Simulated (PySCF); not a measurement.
# HF/x2c-SVPall (sfX2C, IEF-PCM dichloromethane, max memory mb 1860) run of GeSe (Germanium monoselenide)

We compute a structure relaxation of GeSe (Germanium monoselenide). 

The results are computed with PySCF 2.14.0.

## Step 1: The molecule

The species is GeSe (2 atoms), typed as a singlet with charge 0. SMILES: `[Ge-]#[Se+]`. Geometry: the measured bond length. The run starts from this shape.

Bond lengths: Ge1–Se2 2.135 Å.

## Step 2: A structure relaxation at HF/x2c-SVPall (sfX2C, IEF-PCM dichloromethane, max memory mb 1860)

run.py reads:

```python
from pyscf import gto, scf, solvent
from pyscf.geomopt.geometric_solver import kernel as optimise

molecule = gto.M(
    atom='''
Ge     0.000000     0.000000     0.000000
Se     0.000000     0.000000     2.134629
''',
    max_memory=1860,
    spin=0,
    charge=0,
    basis='x2c-svpall',
    verbose=3,
)

myscf = scf.RHF(molecule)
myscf = myscf.x2c()
myscf = myscf.PCM()
myscf.with_solvent.method = 'IEF-PCM'
myscf.with_solvent.eps = 8.93  # dichloromethane
converged, mol_eq = optimise(myscf, maxsteps=100, convergence_set='GAU_TIGHT')
print('converged:', converged)
print(mol_eq.tostring())

myscf.reset(mol_eq)
molecule = mol_eq
myscf.kernel()
etot = myscf.e_tot
print(f'total energy: {etot:.8f} hartree')
```

Launch:

```
$ OMP_NUM_THREADS=1 python run.py
```

The program printed:

```text
convergence_set           GAU_TIGHT
maxiter                   100
----------------------------------------------------------
Custom engine selected.
Bonds will be generated from interatomic distances less than 1.20 times sum of covalent radii
6 internal coordinates being used (instead of 6 Cartesians)
Internal coordinate system (atoms numbered from 1):
Distance 1-2
Translation-X 1-2
Translation-Y 1-2
Translation-Z 1-2
Rotation-A 1-2
Rotation-B 1-2
Rotation-C 1-2
> ===== Optimization Info: ====
> Job type: Energy minimization
> Maximum number of optimization cycles: 100
> Initial / maximum trust radius (Angstrom): 0.100 / 0.300
> Convergence Criteria:
> Will converge when all 5 criteria are reached:
>  |Delta-E| < 1.00e-06
>  RMS-Grad  < 1.00e-05
>  Max-Grad  < 1.50e-05
>  RMS-Disp  < 4.00e-05
>  Max-Disp  < 6.00e-05
> === End Optimization Info ===

Geometry optimization cycle 1
Cartesian coordinates (Angstrom)
 Atom        New coordinates             dX        dY        dZ
  Ge   0.000000   0.000000   0.000000    0.000000  0.000000  0.000000
  Se   0.000000   0.000000   2.134629    0.000000  0.000000  0.000000

WARN: Mole.unit (angstrom) is changed to Bohr

WARN: PCM is an experimental feature. It is still in testing.
Features and APIs may be changed in the future.

converged SCF energy = -4524.45714248294
--------------- PCMsfX2C1eRHF_Scanner (+PCM) gradients ---------------
         x                y                z
0 Ge    -0.0000000000    -0.0000000000    -0.0028469636
1 Se     0.0000000000     0.0000000000     0.0028469636
----------------------------------------------
cycle 1: E = -4524.45714248  dE = -4524.46  norm(grad) = 0.00402621
Step    0 : Gradient = 2.847e-03/2.847e-03 (rms/max) Energy = -4524.4571424829
Hessian Eigenvalues: 5.00000e-02 5.00000e-02 5.00000e-02 ... 5.00000e-02 5.00000e-02 2.28238e-01

Geometry optimization cycle 2
Cartesian coordinates (Angstrom)
 Atom        New coordinates             dX        dY        dZ
  Ge   0.000000   0.000000   0.003300    0.000000  0.000000  0.003300
  Se  -0.000000  -0.000000   2.131329   -0.000000 -0.000000 -0.003300

WARN: PCM is an experimental feature. It is still in testing.
Features and APIs may be changed in the future.

converged SCF energy = -4524.45715774656
--------------- PCMsfX2C1eRHF_Scanner (+PCM) gradients ---------------
         x                y                z
0 Ge    -0.0000000000     0.0000000000     0.0004151349
1 Se     0.0000000000    -0.0000000000    -0.0004151349
----------------------------------------------
cycle 2: E = -4524.45715775  dE = -1.52636e-05  norm(grad) = 0.000587089
Step    1 : Displace = 3.300e-03/3.300e-03 (rms/max) Trust = 1.000e-01 (=) Grad = 4.151e-04/4.151e-04 (rms/max) E (change) = -4524.4571577466 (-1.526e-05) Quality = 0.860
Hessian Eigenvalues: 5.00000e-02 5.00000e-02 5.00000e-02 ... 5.00000e-02 5.00000e-02 2.61519e-01

Geometry optimization cycle 3
Cartesian coordinates (Angstrom)
 Atom        New coordinates             dX        dY        dZ
  Ge   0.000000  -0.000000   0.002880    0.000000 -0.000000 -0.000420
  Se  -0.000000   0.000000   2.131749   -0.000000  0.000000  0.000420

WARN: PCM is an experimental feature. It is still in testing.
Features and APIs may be changed in the future.

converged SCF energy = -4524.45715807073
--------------- PCMsfX2C1eRHF_Scanner (+PCM) gradients ---------------
         x                y                z
0 Ge     0.0000000000     0.0000000000    -0.0000066850
1 Se    -0.0000000000    -0.0000000000     0.0000066850
----------------------------------------------
cycle 3: E = -4524.45715807  dE = -3.24169e-07  norm(grad) = 9.45407e-06
Step    2 : Displace = 4.200e-04/4.200e-04 (rms/max) Trust = 1.414e-01 (+) Grad = 6.685e-06/6.685e-06 (rms/max) E (change) = -4524.4571580707 (-3.242e-07) Quality = 0.984
Hessian Eigenvalues: 5.00000e-02 5.00000e-02 5.00000e-02 ... 5.00000e-02 5.00000e-02 2.65731e-01

Geometry optimization cycle 4
Cartesian coordinates (Angstrom)
 Atom        New coordinates             dX        dY        dZ
  Ge   0.000000  -0.000000   0.002887   -0.000000 -0.000000  0.000007
  Se  -0.000000   0.000000   2.131742    0.000000  0.000000 -0.000007

WARN: PCM is an experimental feature. It is still in testing.
Features and APIs may be changed in the future.

converged SCF energy = -4524.45715807085
--------------- PCMsfX2C1eRHF_Scanner (+PCM) gradients ---------------
         x                y                z
0 Ge    -0.0000000000    -0.0000000000     0.0000008295
1 Se     0.0000000000     0.0000000000    -0.0000008295
----------------------------------------------
cycle 4: E = -4524.45715807  dE = -1.2642e-10  norm(grad) = 1.17312e-06
Step    3 : Displace = 6.656e-06/6.656e-06 (rms/max) Trust = 2.000e-01 (+) Grad = 8.295e-07/8.295e-07 (rms/max) E (change) = -4524.4571580709 (-1.264e-10) Quality = 1.503
Hessian Eigenvalues: 5.00000e-02 5.00000e-02 5.00000e-02 ... 5.00000e-02 5.00000e-02 2.65731e-01
Converged! =D

converged: True
Ge          0.00000000       -0.00000000        0.00288703
Se         -0.00000000        0.00000000        2.13174197

WARN: PCM is an experimental feature. It is still in testing.
Features and APIs may be changed in the future.

converged SCF energy = -4524.45715807085
total energy: -4524.45715807 hartree
```

It took 50 s on 1 thread of Arm Neoverse N1, shared host; peak memory 0.24 GiB.

Step by step:

| step | energy from the first frame kept (eV) | largest force (eV/Å) |
| --- | --- | --- |
| 0 | 0.0000 | 0.1464 |
| 1 | -0.0004 | 0.0213 |
| 2 | -0.0004 | 0.0003 |
| 3 | -0.0004 | 0.0000 |

After the run. Bond lengths: Ge1–Se2 2.129 Å.

## Step 3: Outcome

At HF/x2c-SVPall (sfX2C, IEF-PCM dichloromethane, max memory mb 1860):

```
                  quantity           value
   total energy at the end  -4524.45716 Eh
             dipole moment          3.42 D
               HOMO energy        -9.64 eV
               LUMO energy         0.76 eV
             HOMO–LUMO gap        10.40 eV
               bond length         2.129 Å
solvent term in the energy    -14.4 kJ/mol
```

At the final geometry: Bond lengths: Ge1–Se2 2.129 Å. The optimisation took 3 steps and changed the energy by -0.000 eV.
